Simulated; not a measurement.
# Ta3O: the cost of one run

Computed with an electronic-structure code (DFT PBEsol, scalar-relativistic, plane waves, PAW, unless a step's input says otherwise).

4 further runs of the same task are left out: 1 that didn't finish, 3 set aside as unsound or not needed.

**1. Starting point**

It takes space group Fm-3m (No. 225, cubic). Conventional cell: a = 4.175 Å, b = 4.175 Å, c = 4.175 Å, α = 90.00°, β = 90.00°, γ = 90.00°. Ta (site symmetry m-3m) is surrounded by 12 Ta at 2.95 Å.

Coordinates:

```
CELL_PARAMETERS angstrom
0.00000 2.08770 2.08770
2.08770 0.00000 2.08770
2.08770 2.08770 0.00000
ATOMIC_POSITIONS crystal
Ta 0.00000 0.00000 0.00000
```

It is the result of an earlier relaxation at this level (volume 18.20 Å³/atom; gap on the mesh: none (metal)).

**4. Setting up the map**

Atoms count from 1 in the order of the input.

O is moved over the surface cell; relaxed at each place: the height of the adsorbate's atoms; substrate rigid; the origin of the map has the adsorbate above Ta3.

- position of O4 along the first surface vector, from above Ta3: 6 values from 0.000 to 0.833, periodic
- position of O4 along the second surface vector, from above Ta3: 6 values from 0.000 to 0.833, periodic

Relaxed at each point: the height of the adsorbate's atoms; substrate rigid. Points are written as (first, second).

The two vectors of the plane (Å): (2.953, 0.000, 0.000); (0.000, 2.953, 0.000).

(The set-up runs are not shown.)

**5. Point (0/6, 0/6) of the map's two axes**

The input, input.yaml:

```yaml
crystal:
  lattice:
    - [2.9524503657, 0.0, 0.0]
    - [0.0, 2.9524503657, 0.0]
    - [0.0, 0.0, 19.6446118425]
  atoms:
    - { symbol: Ta, position: [0.5, 0.5, 0.2036181744] }
    - { symbol: Ta, position: [0.0, 0.0, 0.3091146598] }
    - { symbol: Ta, position: [0.5, 0.5, 0.4145977486] }
    - { symbol: O, position: [0.5, 0.5, 0.5347324715] }
basis:
  ecutwfc: 420
kpoints:
  mp_grid: { grid: [9, 9, 1] }
hamiltonian:
  xc: pbesol
  pseudopotentials: { kind: paw, paw: { folder: soft_1 } }
scf:
  occupations: { method: gaussian, width: 0.1 }
output:
  forces: true
  eigenvalues: true
relax:
  adjacent_minimum: "off"
  f_tol: 0.025
  max_steps: 16
  constraints: [{ sites: [0, 1, 2] }, { sites: [3], fix: xy }]
efield:
  axis: 3
  dipole_correction: true
  ramp_width: 0.04
```

Run with:

```bash
$ dft run input.yaml --threads 1 --pin off --max-ram 3072MiB --backend cpu --events-out ev --progress --plain --runs-dir out
```

What time and memory should one allow on 1 thread of Arm Neoverse V1, shared host?

About 55 s, with a peak of 0.36 GiB.
